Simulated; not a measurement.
# LuGaAs2 (ordered alloy on rocksalt lattice): Wannier functions and tight-binding models, part 2 of 4

Where do the localised orbitals of LuGaAs2 (ordered alloy on rocksalt lattice) sit, how far are they spread, and how do the settings change that? The runs, in order: PBE, anion s p, 4×4×4; PBE, anion s p, 4×4×2; PBE, anion s p, 6×6×4; PBE, anion p, 4×4×4; PBE, metal d and anion p, 4×4×4; PBE, metal d, 4×4×4; r2SCAN, anion s p, 4×4×4; r2SCAN, metal d and anion p, 4×4×4; r2SCAN, anion p, 4×4×4 (level, trial orbitals, Wannier mesh).

Plane waves, PAW; no spin-orbit coupling unless a run is so named.

## Step 4: PBE, anion s p, 6×6×4

The input, input.yaml:

```yaml
crystal:
  lattice:
    - [3.8976304047, 0.0, 0.0]
    - [0.0, 3.8976304047, 0.0]
    - [0.0, 0.0, 5.7118711169]
  atoms:
    - { symbol: Ga, position: [0.0, 0.0, 0.0] }
    - { symbol: As, position: [0.0, 0.0, 0.5] }
    - { symbol: Lu, position: [0.5, 0.5, 0.5] }
    - { symbol: As, position: [0.5, 0.5, 0.0] }
kpoints:
  mp_grid: { grid: [6, 6, 4] }
  band_path:
    path:
      - [[0.0, 0.0, 0.0], [-8.626708122022e-51, 0.5, 0.0], [0.5, 0.5, 0.0], [0.0, 0.0, 0.0], [0.0, 0.0, 0.5], [-8.626708122022e-51, 0.5, 0.5], [0.5, 0.5, 0.5], [0.0, 0.0, 0.5]]
      - [[-8.626708122022e-51, 0.5, 0.0], [-8.626708122022e-51, 0.5, 0.5]]
      - [[0.5, 0.5, 0.0], [0.5, 0.5, 0.5]]
    npoints: 10
hamiltonian:
  xc: pbe
scf:
  occupations: { method: fermi_dirac, width: 0.02 }
  n_extra_bands: 6
output:
  forces: false
  stress: false
  eigenvalues: true
  wannier:
    kmesh: [6, 6, 4]
    projections: [{ species: As, l: s, shell: 4 }, { species: As, l: p, shell: 4 }]
    minimise: true
    write_hr: true
    conv_tol: 1.0e-08
    max_iter: 3000
  write_density: true
  write_potential: true
  elf: true
  volumetric_format: npy
```

Started as:

```
$ dft run input.yaml --threads 4 --pin off --max-ram 3686MiB --backend cpu --events-out ev --progress --plain --runs-dir out
```

Log:

```text
Warning: RAYON_NUM_THREADS=4 ignored (pool sized by the plan → 4); use --threads N
Lu: projections on atomic orbitals take those of the free atom [Kr 4d10] 4f14 5s2 5p6 5d1 6s2, of charge +0.00 (hamiltonian.pseudopotentials.projection_atoms); the dataset's partial waves leave at most 5.1e-5 of an orbital's norm unspanned inside its sphere
scf.n_extra_bands = 6 over 34 filled bands (N_el = 68.0): the run solves 40 bands
Engine: dft, aarch64-unknown-linux-gnu
Pseudopotentials: kind: paw
Pseudopotential: Ga, paw, valence charge 13, recommended cutoff 420 eV (normal), Ga.paw
Pseudopotential: As, paw, valence charge 15, recommended cutoff 420 eV (normal), As.paw
Pseudopotential: Lu, paw, valence charge 25, recommended cutoff 420 eV (normal), Lu.paw
Functional definition: PBE
  parameter kappa = 0.804
  parameter beta = 0.06672455060314922
  exchange = pbe_x(kappa = kappa, mu = beta*pi^2/3)
  correlation = pbe_c(beta = beta)
Crystal: 4 atoms, lattice volume = 86.772 Å³
Basis set: ecut = 420 eV, 1707 PW (Γ)
Bands: 40, of which v1, the nominal top of the filled ones, is band 34 counted from 1 (33 counted from 0)
Symmetry: 16 space group operations
Space group: P4/mmm (ITA 123), of the structure as read, at distance tolerance 4.4e-5 Å
k-points: 30 of 144
Non-local potential: Ga, projectors of the file, l = 0: 2, l = 1: 2, l = 2: 3, l = 3: 1
Non-local potential: As, projectors of the file, l = 0: 2, l = 1: 2, l = 2: 3, l = 3: 1
Non-local potential: Lu, projectors of the file, l = 0: 3, l = 1: 2, l = 2: 2, l = 3: 3
PAW form: soft (Blöchl's): semilocal exchange-correlation on the pseudo side does not see the compensation charge
PAW one-centre angular grid: Ga, 590 points (default); XC on 64 Gauss nodes
PAW one-centre angular grid: As, 590 points (default); XC on 64 Gauss nodes
PAW one-centre angular grid: Lu, 590 points (default); XC on 64 Gauss nodes
Initial density: superposition of atomic densities (neutral atoms: chi_scale 0, normalization atom), corrected by the library's trained network
Initial wavefunctions: pseudopotential atomic-orbital guess
Functional: x = pbe(κ = 0.804, μ = 0.2195149727645171), c = pbe(β = 0.06672455060314922)
SCF iter   1: F=—  HF=-28230.133018 eV  |F-HF|=—  |Δ(HF+E_count)|=         —  Δρ=1.83e-3  dr2=3.12e-3  ethr=1.77e-3  ⟨swp⟩=5.7  Hψ=4895  notcnv=0  defer=1
preconditioner: auto → Kerker (q_TF=auto, 2.620 Å⁻¹)  [metal: Δε(μ)=0.024 eV  Ē_g=12.976 eV  σ=0.020 eV  W_gap=0.28  n_scr=28 (ndim 8)  ℏωp=27.0 eV  f_vac=0.000  D(μ)=3.55/eV (n_scr^D=28)]
SCF iter   2: F=—  HF=-28230.130977 eV  |F-HF|=—  |Δ(HF+E_count)|=   2.04e-3  Δρ=1.10e-3  dr2=1.11e-3  ethr=4.59e-6  ⟨swp⟩=2.9  Hψ=3081  notcnv=0  defer=29
SCF iter   3: F=—  HF=-28230.131114 eV  |F-HF|=—  |Δ(HF+E_count)|=   1.37e-4  Δρ=5.12e-4  dr2=1.91e-4  ethr=1.63e-6  ⟨swp⟩=2.2  Hψ=1965  notcnv=0  defer=29
SCF iter   4: F=—  HF=-28230.130921 eV  |F-HF|=—  |Δ(HF+E_count)|=   1.93e-4  Δρ=1.88e-4  dr2=2.66e-5  ethr=2.81e-7  ⟨swp⟩=3.0  Hψ=2914  notcnv=0  defer=29
SCF iter   5: F=—  HF=-28230.130917 eV  |F-HF|=—  |Δ(HF+E_count)|=   3.96e-6  Δρ=9.52e-5  dr2=6.21e-6  ethr=3.91e-8  ⟨swp⟩=2.3  Hψ=2011  notcnv=0  defer=29
SCF iter   6: F=—  HF=-28230.130921 eV  |F-HF|=—  |Δ(HF+E_count)|=   3.51e-6  Δρ=2.70e-5  dr2=7.29e-7  ethr=9.14e-9  ⟨swp⟩=2.0  Hψ=1890  notcnv=0  defer=29
SCF iter   7: F=—  HF=-28230.130921 eV  |F-HF|=—  |Δ(HF+E_count)|=   1.65e-7  Δρ=1.36e-5  dr2=1.64e-7  ethr=1.07e-9  ⟨swp⟩=2.3  Hψ=2250  notcnv=0  defer=29
SCF iter   8: F=-28230.130921 eV  HF=-28230.130921 eV  |F-HF|=4.52e-8  |Δ(HF+E_count)|=   5.33e-8  Δρ=6.34e-6  dr2=2.52e-8  ethr=1.47e-10  ⟨swp⟩=8.7  Hψ=4953  notcnv=0
SCF 1 converged in 8 iterations: F = -28230.130921 eV  dr2 = 2.52e-8
NSCF: frozen V_eff on 93 k-points
NSCF: frozen V_eff on 34 k-points
the Wannier pass solved 34 of the 144 points of its mesh, and has the states at the others by symmetry: states obtained by the crystal's operations at points that were solved too leave a residual of 3.18e-13 eV (read by the count's bands and the next), within 6.67e-6 eV
NSCF: frozen V_eff on 34 k-points
the Wannier pass solved 34 of the 144 points of its mesh, and has the states at the others by symmetry: states obtained by the crystal's operations at points that were solved too leave a residual of 3.35e-13 eV (read by the count's bands and the next), within 6.67e-6 eV
SCF converged after 8 iterations
Free energy (F): -28230.130921 eV
Harris-Foulkes:  -28230.130921 eV  (|F-HF|=4.52e-8)
Internal energy: -28230.126504 eV  (E = F + TS)
E sigma→0 (E₀):  -28230.128712 eV
Entropy (-TS):   -0.004417 eV (-1.104 meV/atom)
Fermi energy:    11.452557 eV
--- Per-component energies (eV) ---
  E_band       = -470.662658
  E_kinetic    = 742.400695
  E_local      = -12023.254764  (includes V_loc(G=0)·N_el)
  E_nonlocal   = -341.676164
  E_hartree    = 5610.955588
  E_xc         = -447.212991
  E_vxc        = -476.746421  (∫ρ·V_xc dr)
  E_paw        = -13032.505724  (= ΣΔE_a)
  E_vpaw       = 406.699740  (= ΣTr[D̂ρ^β])
  E_aug_tail   = -0.000067  (compensation charges beyond the density's cutoff)
  E_ewald      = -8738.833078
  E_smearing   = -0.004417  (= −TS)
  E_closure    = 0.000000  (closes the sum)
  Σ components = -28230.130921   (vs F -28230.130921, Δ=0.00e0)
--- Band table (eV; the first three rows and the last of 30) ---
  k-point 0: bands = ["-44.3174", "-23.5262", "-23.5226", "-23.4173", "-23.4173", "-23.3949", "-23.1759", "-23.1421", "-23.1421", "-23.0888", "-23.0693", "-15.0667", "-15.0043", "-15.0043", "-3.3494", "-3.2790", "-3.2774", "-3.2637", "-3.2637", "-0.5785", "1.3711", "6.8631", "6.8631", "6.8681", "6.9040", "6.9156", "6.9156", "6.9197", "7.2620", "9.0552", "9.8982", "9.8982", "11.7223", "12.1612", "12.1612", "12.1884", "14.4726", "14.4726", "14.6841", "15.0273"]
  k-point 1: bands = ["-44.3174", "-23.5262", "-23.5226", "-23.4173", "-23.4173", "-23.3956", "-23.1759", "-23.1421", "-23.1421", "-23.0888", "-23.0693", "-15.0669", "-15.0042", "-15.0042", "-3.3447", "-3.2790", "-3.2774", "-3.2639", "-3.2639", "-0.3401", "1.0440", "6.8306", "6.8633", "6.8633", "6.9037", "6.9193", "6.9193", "6.9197", "7.3322", "9.2744", "9.9203", "9.9203", "11.4719", "11.7713", "11.8316", "11.8316", "14.6918", "15.1630", "15.1630", "15.7589"]
  k-point 2: bands = ["-44.3174", "-23.5262", "-23.5226", "-23.4173", "-23.4173", "-23.3963", "-23.1758", "-23.1420", "-23.1420", "-23.0888", "-23.0692", "-15.0671", "-15.0040", "-15.0040", "-3.3400", "-3.2790", "-3.2774", "-3.2640", "-3.2640", "0.1689", "0.4470", "6.8041", "6.8636", "6.8636", "6.9034", "6.9196", "6.9231", "6.9231", "7.9254", "8.3117", "9.9444", "9.9444", "11.5842", "11.5842", "11.8232", "12.4563", "14.6996", "14.8020", "15.8712", "15.8712"]
  k-point 29: bands = ["-44.3136", "-23.5273", "-23.5198", "-23.4177", "-23.4177", "-23.3952", "-23.1752", "-23.1425", "-23.1425", "-23.0882", "-23.0659", "-15.0856", "-15.0856", "-15.0507", "-3.3695", "-3.2949", "-3.2726", "-3.2726", "-3.2361", "1.3337", "2.0757", "6.1021", "6.8835", "6.8835", "6.9239", "6.9245", "6.9245", "6.9348", "6.9699", "7.3104", "7.3104", "9.0352", "9.2701", "9.2701", "13.1596", "14.3719", "14.3719", "14.7131", "15.3325", "17.0604"]
Wannier search: line search 1 of at most 3000: gauge-dependent spread (as the search counts it) 5.9817515 Å², largest recent change 6.2e-1 Å² and fall left 1.7e-3 Å² against conv_tol 1.0e-8 Å², 0 stops escaped
```

Run time: 11 s. Hardware: 4 threads of Arm Neoverse V2, shared host; peak memory 0.56 GiB.

wannier.win names the bands that the functions span: 20-21, combinations of 22-36 (counted from 1; 34 are filled by count, though the bands overlap). Combinations are drawn from entangled bands, so such a model needn't follow any one band.

The head of wannier.spreads.toml:

```toml
omega_i_ang2 = 22.624513947564026
omega_d_ang2 = 0.003328067736070476
omega_od_ang2 = 3.5879585055209176
omega_total_ang2 = 26.215800520821013
least_projectability = 0.7130796618992338
b_vectors_match_mmn = true
n_iter = 95
converged = true
rejected_fitted_steps = 1
```

The functions (centres in Å, on-site energies from the highest level of the last filled band):

```csv
n,x,y,z,spread (Å²),on-site (eV),nearest atoms,distance (Å)
1,-0.408,0.408,3.086,3.032,-5.174,As2,0.62
2,2.306,1.592,0.376,3.165,-5.523,As4,0.63
3,-0.029,0.029,2.286,4.066,-4.977,As2,0.57
4,0.581,0.136,3.011,3.007,-5.010,As2,0.62
5,-0.136,-0.581,3.011,3.007,-5.010,As2,0.62
6,2.072,1.826,-0.571,2.990,-4.744,As4,0.60
7,1.347,1.841,0.091,3.474,-5.489,As4,0.62
8,2.057,2.551,0.091,3.474,-5.489,As4,0.62
```

Along the path each interpolated band stays within 0.02, 0.03, 0.74, 1.04, 0.33, 0.65, 0.40, 1.05 eV of the nearest computed level, from the lowest band up.

Misses of an eV or more mean that the model does not follow those bands.

## Step 5: PBE, anion p, 4×4×4

input.yaml: that of step 4 with these lines changed.

```diff
@@ -28,4 +28,4 @@
   wannier:
-    kmesh: [6, 6, 4]
-    projections: [{ species: As, l: s, shell: 4 }, { species: As, l: p, shell: 4 }]
+    kmesh: [4, 4, 4]
+    projections: [{ species: As, l: p, shell: 4 }]
     minimise: true
@@ -34,5 +34 @@
     max_iter: 3000
-  write_density: true
-  write_potential: true
-  elf: true
-  volumetric_format: npy
```

Started as:

```
$ dft run input.yaml --threads 4 --pin off --max-ram 3686MiB --backend cpu --events-out ev --progress --plain --runs-dir out
```

Log:

```text
Warning: RAYON_NUM_THREADS=4 ignored (pool sized by the plan → 4); use --threads N
Lu: projections on atomic orbitals take those of the free atom [Kr 4d10] 4f14 5s2 5p6 5d1 6s2, of charge +0.00 (hamiltonian.pseudopotentials.projection_atoms); the dataset's partial waves leave at most 5.1e-5 of an orbital's norm unspanned inside its sphere
scf.n_extra_bands = 6 over 34 filled bands (N_el = 68.0): the run solves 40 bands
[... 10 set-up lines as earlier in the session ...]
Crystal: 4 atoms, lattice volume = 86.772 Å³
Basis set: ecut = 420 eV, 1707 PW (Γ)
Bands: 40, of which v1, the nominal top of the filled ones, is band 34 counted from 1 (33 counted from 0)
[... 2 set-up lines as earlier in the session ...]
k-points: 30 of 144
[... 10 set-up lines as earlier in the session ...]
SCF iter   1: F=—  HF=-28230.133018 eV  |F-HF|=—  |Δ(HF+E_count)|=         —  Δρ=1.83e-3  dr2=3.12e-3  ethr=1.77e-3  ⟨swp⟩=5.7  Hψ=4895  notcnv=0  defer=1
preconditioner: auto → Kerker (q_TF=auto, 2.620 Å⁻¹)  [metal: Δε(μ)=0.024 eV  Ē_g=12.976 eV  σ=0.020 eV  W_gap=0.28  n_scr=28 (ndim 8)  ℏωp=27.0 eV  f_vac=0.000  D(μ)=3.55/eV (n_scr^D=28)]
SCF iter   2: F=—  HF=-28230.130977 eV  |F-HF|=—  |Δ(HF+E_count)|=   2.04e-3  Δρ=1.10e-3  dr2=1.11e-3  ethr=4.59e-6  ⟨swp⟩=2.9  Hψ=3081  notcnv=0  defer=29
SCF iter   3: F=—  HF=-28230.131114 eV  |F-HF|=—  |Δ(HF+E_count)|=   1.37e-4  Δρ=5.12e-4  dr2=1.91e-4  ethr=1.63e-6  ⟨swp⟩=2.2  Hψ=1965  notcnv=0  defer=29
SCF iter   4: F=—  HF=-28230.130921 eV  |F-HF|=—  |Δ(HF+E_count)|=   1.93e-4  Δρ=1.88e-4  dr2=2.66e-5  ethr=2.81e-7  ⟨swp⟩=3.0  Hψ=2914  notcnv=0  defer=29
SCF iter   5: F=—  HF=-28230.130917 eV  |F-HF|=—  |Δ(HF+E_count)|=   3.96e-6  Δρ=9.52e-5  dr2=6.21e-6  ethr=3.91e-8  ⟨swp⟩=2.3  Hψ=2011  notcnv=0  defer=29
SCF iter   6: F=—  HF=-28230.130921 eV  |F-HF|=—  |Δ(HF+E_count)|=   3.51e-6  Δρ=2.70e-5  dr2=7.29e-7  ethr=9.14e-9  ⟨swp⟩=2.0  Hψ=1890  notcnv=0  defer=29
SCF iter   7: F=—  HF=-28230.130921 eV  |F-HF|=—  |Δ(HF+E_count)|=   1.65e-7  Δρ=1.36e-5  dr2=1.64e-7  ethr=1.07e-9  ⟨swp⟩=2.3  Hψ=2250  notcnv=0  defer=29
SCF iter   8: F=-28230.130921 eV  HF=-28230.130921 eV  |F-HF|=4.52e-8  |Δ(HF+E_count)|=   5.33e-8  Δρ=6.34e-6  dr2=2.52e-8  ethr=1.47e-10  ⟨swp⟩=8.7  Hψ=4953  notcnv=0
SCF 1 converged in 8 iterations: F = -28230.130921 eV  dr2 = 2.52e-8
NSCF: frozen V_eff on 93 k-points
NSCF: frozen V_eff on 22 k-points
the Wannier pass solved 22 of the 64 points of its mesh, and has the states at the others by symmetry: states obtained by the crystal's operations at points that were solved too leave a residual of 2.78e-13 eV (read by the count's bands and the next), within 6.67e-6 eV
NSCF: frozen V_eff on 22 k-points
the Wannier pass solved 22 of the 64 points of its mesh, and has the states at the others by symmetry: states obtained by the crystal's operations at points that were solved too leave a residual of 2.85e-13 eV (read by the count's bands and the next), within 6.67e-6 eV
SCF converged after 8 iterations
Free energy (F): -28230.130921 eV
Harris-Foulkes:  -28230.130921 eV  (|F-HF|=4.52e-8)
Internal energy: -28230.126504 eV  (E = F + TS)
E sigma→0 (E₀):  -28230.128712 eV
Entropy (-TS):   -0.004417 eV (-1.104 meV/atom)
Fermi energy:    11.452557 eV
--- Per-component energies (eV) ---
  E_band       = -470.662658
  E_kinetic    = 742.400695
  E_local      = -12023.254764  (includes V_loc(G=0)·N_el)
  E_nonlocal   = -341.676164
  E_hartree    = 5610.955588
  E_xc         = -447.212991
  E_vxc        = -476.746421  (∫ρ·V_xc dr)
  E_paw        = -13032.505724  (= ΣΔE_a)
  E_vpaw       = 406.699740  (= ΣTr[D̂ρ^β])
  E_aug_tail   = -0.000067  (compensation charges beyond the density's cutoff)
  E_ewald      = -8738.833078
  E_smearing   = -0.004417  (= −TS)
  E_closure    = 0.000000  (closes the sum)
  Σ components = -28230.130921   (vs F -28230.130921, Δ=0.00e0)
--- Band table (eV; the first three rows and the last of 30) ---
  k-point 0: bands = ["-44.3174", "-23.5262", "-23.5226", "-23.4173", "-23.4173", "-23.3949", "-23.1759", "-23.1421", "-23.1421", "-23.0888", "-23.0693", "-15.0667", "-15.0043", "-15.0043", "-3.3494", "-3.2790", "-3.2774", "-3.2637", "-3.2637", "-0.5785", "1.3711", "6.8631", "6.8631", "6.8681", "6.9040", "6.9156", "6.9156", "6.9197", "7.2620", "9.0552", "9.8982", "9.8982", "11.7223", "12.1612", "12.1612", "12.1884", "14.4726", "14.4726", "14.6841", "15.0273"]
  k-point 1: bands = ["-44.3174", "-23.5262", "-23.5226", "-23.4173", "-23.4173", "-23.3956", "-23.1759", "-23.1421", "-23.1421", "-23.0888", "-23.0693", "-15.0669", "-15.0042", "-15.0042", "-3.3447", "-3.2790", "-3.2774", "-3.2639", "-3.2639", "-0.3401", "1.0440", "6.8306", "6.8633", "6.8633", "6.9037", "6.9193", "6.9193", "6.9197", "7.3322", "9.2744", "9.9203", "9.9203", "11.4719", "11.7713", "11.8316", "11.8316", "14.6918", "15.1630", "15.1630", "15.7589"]
  k-point 2: bands = ["-44.3174", "-23.5262", "-23.5226", "-23.4173", "-23.4173", "-23.3963", "-23.1758", "-23.1420", "-23.1420", "-23.0888", "-23.0692", "-15.0671", "-15.0040", "-15.0040", "-3.3400", "-3.2790", "-3.2774", "-3.2640", "-3.2640", "0.1689", "0.4470", "6.8041", "6.8636", "6.8636", "6.9034", "6.9196", "6.9231", "6.9231", "7.9254", "8.3117", "9.9444", "9.9444", "11.5842", "11.5842", "11.8232", "12.4563", "14.6996", "14.8020", "15.8712", "15.8712"]
  k-point 29: bands = ["-44.3136", "-23.5273", "-23.5198", "-23.4177", "-23.4177", "-23.3952", "-23.1752", "-23.1425", "-23.1425", "-23.0882", "-23.0659", "-15.0856", "-15.0856", "-15.0507", "-3.3695", "-3.2949", "-3.2726", "-3.2726", "-3.2361", "1.3337", "2.0757", "6.1021", "6.8835", "6.8835", "6.9239", "6.9245", "6.9245", "6.9348", "6.9699", "7.3104", "7.3104", "9.0352", "9.2701", "9.2701", "13.1596", "14.3719", "14.3719", "14.7131", "15.3325", "17.0604"]
Wannier search: line search 1 of at most 3000: gauge-dependent spread (as the search counts it) 0.4952950 Å², largest recent change 3.9e-2 Å² and fall left 4.2e-5 Å² against conv_tol 1.0e-8 Å², 0 stops escaped
```

Run time: 7.9 s. Hardware: 4 threads of Arm Neoverse V2, shared host; peak memory 0.46 GiB.

wannier.win names the bands that the functions span: combinations of 22-36 (counted from 1; 34 are filled by count, though the bands overlap). Combinations are drawn from entangled bands, so such a model needn't follow any one band.

The head of wannier.spreads.toml:

```toml
omega_i_ang2 = 22.333360757540746
omega_d_ang2 = 0.0000000000000000000000000011634018714357032
omega_od_ang2 = 0.49522898546732425
omega_total_ang2 = 22.82858974300807
least_projectability = 0.6204314980894912
b_vectors_match_mmn = true
n_iter = 8
converged = true
rejected_fitted_steps = 0
```

The functions (centres in Å, on-site energies from the highest level of the last filled band):

```csv
n,x,y,z,spread (Å²),on-site (eV),nearest atoms,distance (Å)
1,0.000,0.000,2.856,4.568,-3.237,As2,0.00
2,0.000,0.000,2.856,3.397,-2.885,As2,0.00
3,0.000,0.000,2.856,3.397,-2.885,As2,0.00
4,1.949,1.949,0.000,3.441,-2.690,As4,0.00
5,1.949,1.949,0.000,4.013,-3.634,As4,0.00
6,1.949,1.949,0.000,4.013,-3.634,As4,0.00
```

The largest hoppings ⟨m, 0|H|n, R⟩, one of each Hermitian pair (signs follow the phases of the functions):

```csv
m,n,R,distance (Å),t (eV)
5,5,1 0 0,3.90,1.007
6,6,0 1 0,3.90,1.007
3,3,0 1 0,3.90,0.537
2,2,1 0 0,3.90,0.537
1,6,0 0 0,3.97,-0.419
6,1,1 1 -1,3.97,-0.419
5,1,0 1 -1,3.97,0.419
5,1,1 0 0,3.97,0.419
5,1,1 1 0,3.97,0.419
1,5,0 0 1,3.97,0.419
6,1,0 1 -1,3.97,-0.419
6,1,1 0 0,3.97,-0.419
1,6,0 0 1,3.97,0.419
6,1,1 1 0,3.97,0.419
```

Interpolated bands at the corners of the path, eV from the highest level of the last filled band:

```csv
point,e1,e2,e3,e4,e5,e6
Γ,-4.90,-2.26,-2.26,0.00,0.00,0.03
X,-6.28,-4.81,-4.01,-2.66,-2.11,-0.40
M,-4.98,-4.98,-2.76,-1.97,-1.97,-1.32
Γ,-4.90,-2.26,-2.26,0.00,0.00,0.03
Z,-3.85,-2.54,-2.22,-2.22,-0.58,-0.58
R,-7.86,-5.45,-2.63,-2.57,-0.89,-0.74
A,-4.85,-4.85,-3.13,-2.89,-2.89,-1.84
Z,-3.85,-2.54,-2.22,-2.22,-0.58,-0.58
X,-6.28,-4.81,-4.01,-2.66,-2.11,-0.40
R,-7.86,-5.45,-2.63,-2.57,-0.89,-0.74
M,-4.98,-4.98,-2.76,-1.97,-1.97,-1.32
A,-4.85,-4.85,-3.13,-2.89,-2.89,-1.84
```

Along the path each interpolated band stays within 0.64, 0.81, 0.36, 0.84, 0.25, 1.05 eV of the nearest computed level, from the lowest band up.

Misses of an eV or more mean that the model does not follow those bands.

(Part 2 of 4 ends here.)
